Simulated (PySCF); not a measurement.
# C6H8O2: a tour of settings

Aim: see how C6H8O2 (`CC(C)C#CC(=O)O`) answers to the choice of functional, basis, grid and SCF options.

The runs use PySCF 2.14.0, with density-fitted response routines of our own; the level of theory stands in each step. All values are computed, except where a source is named. Atoms are numbered from 0 throughout.

## Step 1: The molecule as given

16 atoms, charge 0, multiplicity 1; geometry from: GFN2-xTB.

Bonds of the start (Å): C0–C1 1.53, C1–C2 1.53, C1–C3 1.45, C3–C4 1.20, C4–C5 1.43, C5–O6 1.20, C5–O7 1.34, C0–H8 1.09, C0–H9 1.09, C0–H10 1.09, C1–H11 1.10, C2–H12 1.09, C2–H13 1.09, C2–H14 1.09, O7–H15 0.97.

## Step 2: Nuclear shieldings: PBE0/pcSseg-1

The job: settings as JSON, then the geometry in Å.

```
{"job": {"kind": "nmr", "xc": "PBE0", "basis": "pcSseg-1", "pop": false, "scf": {"damp": 0.2}}, "charge": 0, "multiplicity": 1}
C     -1.483078     1.410062    -0.050374
C     -1.094109    -0.014774    -0.457633
C     -1.826103    -1.057234     0.391519
C      0.338446    -0.183232    -0.333150
C      1.530707    -0.299605    -0.216752
C      2.945715    -0.487251    -0.075291
O      3.467990    -1.430021     0.460798
O      3.637600     0.526283    -0.621564
H     -0.958492     2.140333    -0.662185
H     -1.227532     1.586213     0.992200
H     -2.554174     1.551919    -0.175402
H     -1.351665    -0.166764    -1.513641
H     -1.531956    -2.063188     0.101230
H     -1.588499    -0.919086     1.443827
H     -2.901112    -0.955348     0.259472
H      4.588664     0.370635    -0.512970
```

Method: GIAO PBE0/pcSseg-1 NMR shielding, non-relativistic, gas phase.

Run with:

```sh
$ OMP_NUM_THREADS=1 python probes_run.py task.json out
```

One launch serves the whole session: the jobs run in the order shown.

What it wrote:

```text
damping 0.20 in the first 6 cycles
final grid: 132640 points
cycle   1  E = -383.1966613640  dE =  1.280e+00  |g| = 9.612e-01  |ddm| = 3.958e+00
cycle   2  E = -383.1366485593  dE =  6.001e-02  |g| = 1.142e+00  |ddm| = 1.929e+00
cycle   3  E = -383.0505089385  dE =  8.614e-02  |g| = 1.362e+00  |ddm| = 2.162e+00
cycle   4  E = -382.5553116130  dE =  4.952e-01  |g| = 2.014e+00  |ddm| = 3.367e+00
cycle   5  E = -382.2805764245  dE =  2.747e-01  |g| = 2.495e+00  |ddm| = 4.066e+00
cycle   6  E = -375.1834662264  dE =  7.097e+00  |g| = 5.300e+00  |ddm| = 2.896e+01
cycle   7  E = -339.8812075224  dE =  3.530e+01  |g| = 1.271e+01  |ddm| = 2.450e+02
cycle   8  E = -379.6887815389  dE = -3.981e+01  |g| = 4.433e+00  |ddm| = 2.660e+02
cycle   9  E = -382.2481073374  dE = -2.559e+00  |g| = 1.992e+00  |ddm| = 3.882e+00
cycle  10  E = -382.4544782426  dE = -2.064e-01  |g| = 1.916e+00  |ddm| = 3.240e+00
cycle  11  E = -383.3551116842  dE = -9.006e-01  |g| = 2.878e-01  |ddm| = 1.563e+00
cycle  12  E = -383.3626920711  dE = -7.580e-03  |g| = 2.216e-01  |ddm| = 4.581e-01
cycle  13  E = -383.3734600344  dE = -1.077e-02  |g| = 2.448e-02  |ddm| = 1.958e-01
cycle  14  E = -383.3735631775  dE = -1.031e-04  |g| = 1.215e-02  |ddm| = 3.341e-02
cycle  15  E = -383.3735912541  dE = -2.808e-05  |g| = 2.109e-03  |ddm| = 1.285e-02
cycle  16  E = -383.3735921253  dE = -8.713e-07  |g| = 6.328e-04  |ddm| = 2.843e-03
cycle  17  E = -383.3735922194  dE = -9.414e-08  |g| = 2.239e-04  |ddm| = 7.232e-04
cycle  18  E = -383.3735922305  dE = -1.108e-08  |g| = 4.438e-05  |ddm| = 2.288e-04
cycle  19  E = -383.3735922311  dE = -5.427e-10  |g| = 9.191e-06  |ddm| = 6.007e-05
converged SCF energy = -383.3735922311

GIAO shielding tensors (ppm)
atom      isotropic    diamagn.    paramagn.     s11        s22        s33       span
  0 C      162.512     246.952     -84.441    145.916    155.147    186.473     40.557
  1 C      163.632     246.695     -83.063    157.005    162.366    171.525     14.520
  2 C      162.593     246.654     -84.061    147.057    154.544    186.178     39.121
  3 C       83.417     264.692    -181.274     -9.091      5.717    253.626    262.717
  4 C      108.884     250.224    -141.340     28.068     37.467    261.117    233.049
  5 C       28.579     254.203    -225.624    -74.872     79.047     81.563    156.435
  6 O     -116.739     403.339    -520.077   -363.850   -247.041    260.675    624.525
  7 O      118.701     390.862    -272.161    -36.880    139.586    253.396    290.276
  8 H       30.142      29.612       0.530     25.762     28.098     36.564     10.802
  9 H       30.523      30.168       0.355     27.557     28.807     35.206      7.649
 10 H       30.576      29.258       1.318     26.211     28.174     37.343     11.131
 11 H       29.055      30.296      -1.240     25.585     26.838     34.743      9.158
 12 H       30.080      29.465       0.615     25.786     28.028     36.426     10.639
 13 H       30.488      30.023       0.465     27.462     28.761     35.240      7.778
 14 H       30.591      29.133       1.458     26.218     28.165     37.389     11.171
 15 H       25.539      28.272      -2.734     20.121     22.690     33.804     13.683
```

Wall time 43 s (1 thread of Arm Neoverse N1, shared host); peak memory 0.77 GiB.

The references, computed at this level on geometries of the same kind, shield at (ppm): ¹H TMS 31.72, ¹³C TMS 186.9, ¹⁷O H2O 336.1. Their shielding less the atom's gives the shift. The references are single molecules in the gas phase, so shifts against H2O, NH3, PH3, H3PO4 or CFCl3 are not on the usual liquid scales and can be off by tens of ppm. Atoms listed in one row are averaged.

```csv
atoms,environment,σ (ppm),δ (ppm),δ scaled to CDCl3
C5,carboxylic acid carbon,28.6,158.3,152.6
C3,alkyne carbon,83.4,103.5,99.1
C4,alkyne carbon,108.9,78.0,74.3
"C0, C2",methyl carbon,162.6,24.4,21.9
C1,propargylic sp3 CH,163.6,23.3,20.8
H15,hydrogen on an acid hydroxyl oxygen,25.54,6.18,–
H11,hydrogen on a propargylic sp3 CH,29.06,2.66,2.61
"H8, H9, H10, H12, H13, H14",hydrogen on a methyl carbon,30.40,1.32,1.35
O6,carbonyl oxygen,-116.7,452.8,–
O7,acid hydroxyl oxygen,118.7,217.4,–
```

The scaled column applies a straight-line fit of computed shieldings to shifts measured in CDCl3 (root-mean-square error 0.16 ppm for H, 1.9 ppm for C).

## Step 3: Shielding tensors: HSE06/pcSseg-1

Settings changed since step 2:

```diff
@@ -1,2 +1,2 @@
-{"job": {"kind": "nmr", "xc": "PBE0", "basis": "pcSseg-1", "pop": false, "scf": {"damp": 0.2}}, "charge": 0, "multiplicity": 1}
+{"job": {"kind": "nmr", "xc": "HSE06", "basis": "pcSseg-1", "pop": true, "scf": {"conv": 1e-07}}, "charge": 0, "multiplicity": 1}
 C     -1.483078     1.410062    -0.050374
```

Method: GIAO HSE06/pcSseg-1 NMR shielding, non-relativistic, gas phase.

What it wrote:

```text
final grid: 132640 points
cycle   1  E = -383.2256192841  dE =  1.244e+00  |g| = 9.757e-01  |ddm| = 3.975e+00
cycle   2  E = -382.8094546461  dE =  4.162e-01  |g| = 1.762e+00  |ddm| = 2.809e+00
cycle   3  E = -383.3745442230  dE = -5.651e-01  |g| = 4.074e-01  |ddm| = 2.275e+00
cycle   4  E = -383.4066896184  dE = -3.215e-02  |g| = 8.952e-02  |ddm| = 3.949e-01
cycle   5  E = -383.4078165998  dE = -1.127e-03  |g| = 3.357e-02  |ddm| = 9.584e-02
cycle   6  E = -383.4080739587  dE = -2.574e-04  |g| = 7.172e-03  |ddm| = 4.385e-02
cycle   7  E = -383.4080799212  dE = -5.962e-06  |g| = 4.689e-03  |ddm| = 7.785e-03
cycle   8  E = -383.4080850920  dE = -5.171e-06  |g| = 1.241e-03  |ddm| = 4.057e-03
cycle   9  E = -383.4080853088  dE = -2.168e-07  |g| = 1.565e-04  |ddm| = 1.205e-03
cycle  10  E = -383.4080853142  dE = -5.421e-09  |g| = 4.090e-05  |ddm| = 2.566e-04
converged SCF energy = -383.4080853142

GIAO shielding tensors (ppm)
atom      isotropic    diamagn.    paramagn.     s11        s22        s33       span
  0 C      161.760     246.910     -85.150    145.112    154.344    185.824     40.712
  1 C      162.813     246.795     -83.981    156.217    161.528    170.695     14.478
  2 C      161.845     246.605     -84.760    146.279    153.731    185.525     39.246
  3 C       82.591     264.676    -182.086    -10.252      4.730    253.295    263.547
  4 C      108.173     250.426    -142.253     27.283     36.606    260.630    233.347
  5 C       27.581     254.235    -226.654    -76.123     78.222     80.644    156.767
  6 O     -118.017     403.439    -521.456   -365.660   -248.003    259.612    625.272
  7 O      117.585     390.873    -273.289    -38.194    138.163    252.785    290.979
  8 H       30.145      29.635       0.510     25.785     28.110     36.539     10.754
  9 H       30.528      30.210       0.318     27.584     28.819     35.182      7.598
 10 H       30.577      29.238       1.339     26.232     28.185     37.313     11.081
 11 H       29.054      30.283      -1.229     25.596     26.858     34.709      9.113
 12 H       30.083      29.482       0.600     25.809     28.040     36.400     10.591
 13 H       30.493      30.062       0.431     27.489     28.773     35.216      7.727
 14 H       30.592      29.112       1.480     26.240     28.177     37.360     11.120
 15 H       25.558      28.232      -2.674     20.150     22.732     33.793     13.644
```

Run time: 58 s. Hardware: 1 thread of Arm Neoverse N1, shared host; peak memory 1 GiB.

In short: δ C5 158.7, C3 103.6, C4 78.1, C0 24.4, H15 6.16, H11 2.66 ppm (means over like atoms).

## Step 4: NMR shieldings: PBE0/aug-cc-pVDZ in methanol

Settings changed since step 3:

```diff
@@ -1,2 +1,2 @@
-{"job": {"kind": "nmr", "xc": "HSE06", "basis": "pcSseg-1", "pop": true, "scf": {"conv": 1e-07}}, "charge": 0, "multiplicity": 1}
+{"job": {"kind": "nmr", "xc": "PBE0", "basis": "aug-cc-pVDZ", "solvent": "methanol", "pop": false}, "charge": 0, "multiplicity": 1}
 C     -1.483078     1.410062    -0.050374
```

Level: GIAO PBE0/aug-cc-pVDZ NMR shielding, non-relativistic, IEF-PCM methanol.

What it wrote:

```text
coarse grid: 13648 points
cycle   1  E = -383.3074761335  dE =  1.286e+00  |g| = 9.004e-01  |ddm| = 1.328e+01
cycle   2  E = -383.0535573255  dE =  2.539e-01  |g| = 1.474e+00  |ddm| = 5.836e+00
cycle   3  E = -383.4557920959  dE = -4.022e-01  |g| = 2.412e-01  |ddm| = 3.929e+00
cycle   4  E = -383.4669504373  dE = -1.116e-02  |g| = 6.892e-02  |ddm| = 5.953e-01
cycle   5  E = -383.4677260740  dE = -7.756e-04  |g| = 2.186e-02  |ddm| = 1.516e-01
cycle   6  E = -383.4678393506  dE = -1.133e-04  |g| = 4.187e-03  |ddm| = 7.981e-02
cycle   7  E = -383.4678421822  dE = -2.832e-06  |g| = 2.552e-03  |ddm| = 1.872e-02
final grid: 132640 points
cycle   8  E = -383.4765713008  dE = -2.247e-05  |g| = 1.265e-02  |ddm| = 3.518e-01
cycle   9  E = -383.4765027415  dE =  6.856e-05  |g| = 2.142e-02  |ddm| = 8.753e-02
cycle  10  E = -383.4766067894  dE = -1.040e-04  |g| = 2.974e-03  |ddm| = 4.897e-02
cycle  11  E = -383.4766088025  dE = -2.013e-06  |g| = 3.866e-04  |ddm| = 7.186e-03
cycle  12  E = -383.4766088265  dE = -2.408e-08  |g| = 1.608e-04  |ddm| = 1.183e-03
cycle  13  E = -383.4766088313  dE = -4.797e-09  |g| = 7.096e-05  |ddm| = 5.932e-04
cycle  14  E = -383.4766088324  dE = -1.013e-09  |g| = 2.004e-05  |ddm| = 1.895e-04
cycle  15  E = -383.4766088324  dE = -8.174e-11  |g| = 3.412e-06  |ddm| = 5.712e-05
converged SCF energy = -383.4766088324

GIAO shielding tensors (ppm)
atom      isotropic    diamagn.    paramagn.     s11        s22        s33       span
  0 C      175.237     197.549     -22.312    158.792    169.103    197.815     39.023
  1 C      172.333     222.764     -50.431    164.583    171.117    181.300     16.717
  2 C      175.213     196.716     -21.502    159.532    168.603    197.505     37.972
  3 C       96.752     237.409    -140.657     11.224     27.217    251.816    240.591
  4 C      127.660     294.734    -167.074     54.534     65.196    263.251    208.717
  5 C       42.842     232.603    -189.761    -47.754     81.325     94.956    142.710
  6 O      -40.271     416.949    -457.219   -258.053   -139.600    276.841    534.895
  7 O      138.954     400.340    -261.385    -14.220    171.590    259.493    273.713
  8 H       30.273      25.539       4.734     26.030     28.286     36.504     10.474
  9 H       30.613      24.080       6.534     27.714     28.874     35.252      7.537
 10 H       30.457      25.372       5.085     26.198     28.131     37.041     10.844
 11 H       28.711      21.140       7.571     25.397     26.358     34.379      8.981
 12 H       30.257      26.098       4.159     26.093     28.267     36.412     10.318
 13 H       30.608      24.203       6.404     27.694     28.871     35.258      7.564
 14 H       30.478      25.532       4.946     26.221     28.117     37.094     10.873
 15 H       24.768      26.811      -2.043     19.978     21.374     32.952     12.974
```

It took 65 s on 1 thread of Arm Neoverse N1, shared host; peak memory 1.1 GiB.

Key values: σ C5 42.8, C3 96.8, C4 127.7, C1 172.3, H15 24.77, H11 28.71 ppm.

(Continued in part 2 of 2.)
